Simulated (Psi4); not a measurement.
**r2SCAN/def2-SV(P) (sweep point 1) run of GaF (SMILES [F][Ga])**

What is the vertical ionisation energy of GaF at r2SCAN/def2-SV(P) (sweep point 1)? The job is set up through a Python script.

Program for the calculation: Psi4 1.11.

### 1 The system as given

The species is GaF (2 atoms), meant as a singlet with charge 0. SMILES: `[F][Ga]`. The shape comes from GFN2-xTB, which is rough for such elements, and wasn't checked as a minimum.

Bond lengths: F1–Ga2 1.799 Å.

### 2 The energy at r2SCAN/def2-SV(P) (sweep point 1)

File calc.py:

```python
import psi4

psi4.set_memory('1600 MB')
psi4.set_num_threads(1)
psi4.set_output_file('output.dat', False)

mol = psi4.geometry("""
F      0.000000     0.000000     0.000000
Ga     0.000000     0.000000     1.799150
symmetry c1
""")

psi4.set_options(dict(basis='def2-SV(P)', puream=True, scf_type='pk', dft_radial_points=99, dft_spherical_points=590))

E, wfn = psi4.energy('r2scan', return_wfn=True)
print('E =', round(E, 9))
```

Launch:

```console
$ python calc.py
```

output.dat (excerpt; [...] marks lines left out):

```text
[...]
  Running in c1 symmetry.
[...]
  Nuclear repulsion =   82.061218784942895
[...]
  Multiplicity = 1
[...]
  Nalpha       = 20
  Nbeta        = 20
[...]
    Number of basis functions: 46
[...]
   @RKS iter   1: -2022.83061643061365   -2.05691e+00   5.27607e-02 ADIIS/DIIS
[...]
   @RKS iter   9: -2024.36934063478111   -2.86382e-08   9.18084e-07 DIIS
[...]
    Orbital Energies [Eh]
    ---------------------
    Doubly Occupied:
       1A   -371.953037     2A    -45.726170     3A    -40.459729
       4A    -40.459729     5A    -40.457280     6A    -24.428999
       7A     -5.445808     8A     -3.714146     9A     -3.714146
      10A     -3.706522    11A     -1.040101    12A     -0.758122
      13A     -0.758122    14A     -0.752962    15A     -0.752962
      16A     -0.748302    17A     -0.393945    18A     -0.320772
      19A     -0.320772    20A     -0.255492
[...]
  @RKS Final Energy: -2024.36934063478111
   => Energetics <=
    Nuclear Repulsion Energy =             82.0612187849428949
    One-Electron Energy =               -2987.3935213425074835
    Two-Electron Energy =                 966.4436126180577276
    DFT Exchange-Correlation Energy =     -85.4806506952740648
    Empirical Dispersion Energy =           0.0000000000000000
    VV10 Nonlocal Energy =                  0.0000000000000000
    Total Energy =                      -2024.3693406347811106
[...]
 Multipole Moments:
 ------------------------------------------------------------------------------------
     Multipole            Electronic (a.u.)      Nuclear  (a.u.)        Total (a.u.)
 ------------------------------------------------------------------------------------
 L = 1.  Multiply by 2.5417464519 to convert [e a0] to [Debye]
 Dipole X            :         -0.0000000            0.0000000           -0.0000000
 Dipole Y            :          0.0000000            0.0000000            0.0000000
 Dipole Z            :          1.9455413           -1.2134090            0.7321324
 Magnitude           :                                                    0.7321324
[...]
```

Standard output:

```text
E = -2024.369340635
```

Run time: 5.1 s. Hardware: 1 thread of Intel Xeon Platinum 8375C at 2.90GHz (Ice Lake), shared host; peak memory 0.55 GiB.

### 3 The doublet cation at the same level

File run.py:

```python
import psi4

psi4.set_memory(1600000000)
psi4.set_num_threads(1)
psi4.core.set_output_file('fga.out', False)

m = psi4.geometry("""
1 2
F      0.000000     0.000000     0.000000
Ga     0.000000     0.000000     1.799150
symmetry c1
""")

options = {'basis': 'def2-SV(P)', 'reference': 'uks', 'puream': True, 'scf_type': 'pk', 'dft_radial_points': 99, 'dft_spherical_points': 590, 'maxiter': 150}
psi4.set_options(options)

energy_value, wavefunction = psi4.energy("r2scan", molecule=m, return_wfn=True)
print(f'total energy {energy_value:.8f} hartree = {energy_value * 27.211386:.5f} eV')
```

Launch:

```console
$ python run.py
```

fga.out (excerpt; [...] marks lines left out):

```text
[...]
  Running in c1 symmetry.
[...]
  Nuclear repulsion =   82.061218784942895
[...]
  Multiplicity = 2
[...]
  Nalpha       = 20
  Nbeta        = 19
[...]
    Number of basis functions: 46
[...]
   @UKS iter   1: -2022.22800939699346   -1.45431e+00   5.41573e-02 ADIIS/DIIS
[...]
   @UKS iter  10: -2023.98724013245101   -9.91508e-09   7.53385e-07 DIIS
[...]
   @S^2 Observed:                7.554204038E-01
[...]
    Orbital Energies [Eh]
    ---------------------
    Alpha Occupied:
       1A   -372.314191     2A    -46.082643     3A    -40.816565
       4A    -40.816565     5A    -40.814523     6A    -24.751400
       7A     -5.806130     8A     -4.074541     9A     -4.074541
      10A     -4.067149    11A     -1.352505    12A     -1.117257
      13A     -1.117257    14A     -1.112677    15A     -1.112677
      16A     -1.107163    17A     -0.712598    18A     -0.614222
      19A     -0.614222    20A     -0.589540
    Alpha Virtual:
      21A     -0.351299    22A     -0.351298    23A     -0.237762
      24A     -0.059921    25A      0.069306    26A      0.069306
[...]
  @UKS Final Energy: -2023.98724013245101
   => Energetics <=
    Nuclear Repulsion Energy =             82.0612187849428949
    One-Electron Energy =               -2973.7277414696659434
    Two-Electron Energy =                 952.8668978978754467
    DFT Exchange-Correlation Energy =     -85.1876153456031773
    Empirical Dispersion Energy =           0.0000000000000000
    VV10 Nonlocal Energy =                  0.0000000000000000
    Total Energy =                      -2023.9872401324510065
[...]
 Multipole Moments:
 ------------------------------------------------------------------------------------
     Multipole            Electronic (a.u.)      Nuclear  (a.u.)        Total (a.u.)
 ------------------------------------------------------------------------------------
 L = 1.  Multiply by 2.5417464519 to convert [e a0] to [Debye]
 Dipole X            :          0.0000000            0.0000000            0.0000000
 Dipole Y            :          0.0000000            0.0000000            0.0000000
 Dipole Z            :          2.6866753           -1.2134090            1.4732663
 Magnitude           :                                                    1.4732663
[...]
```

The script printed:

```text
total energy -2023.98724013 hartree = -55075.49805 eV
```

It took 8.1 s on 1 thread of Intel Xeon Platinum 8375C at 2.90GHz (Ice Lake), shared host; peak memory 0.55 GiB.

### 4 Summary of results

Level: r2SCAN/def2-SV(P) (sweep point 1).

```
                                          quantity           value
                         singlet GaF: total energy  -2024.36934 Eh
                        singlet GaF: dipole moment          1.86 D
                          singlet GaF: HOMO energy        -6.95 eV
                          singlet GaF: LUMO energy        -1.88 eV
                        singlet GaF: HOMO–LUMO gap         5.07 eV
                      doublet cation: total energy  -2023.98724 Eh
doublet cation: HOMO energy (highest over α and β)       -16.04 eV
 doublet cation: LUMO energy (lowest over α and β)       -13.76 eV
                              doublet cation: ⟨S²⟩           0.755
vertical ionisation energy (to the doublet cation)       10.397 eV
```

**Reading.** Removing an electron at fixed nuclei costs 10.40 eV (1003 kJ/mol). The negative HOMO energy of the first species, 6.95 eV, lies 3.45 eV below that difference.
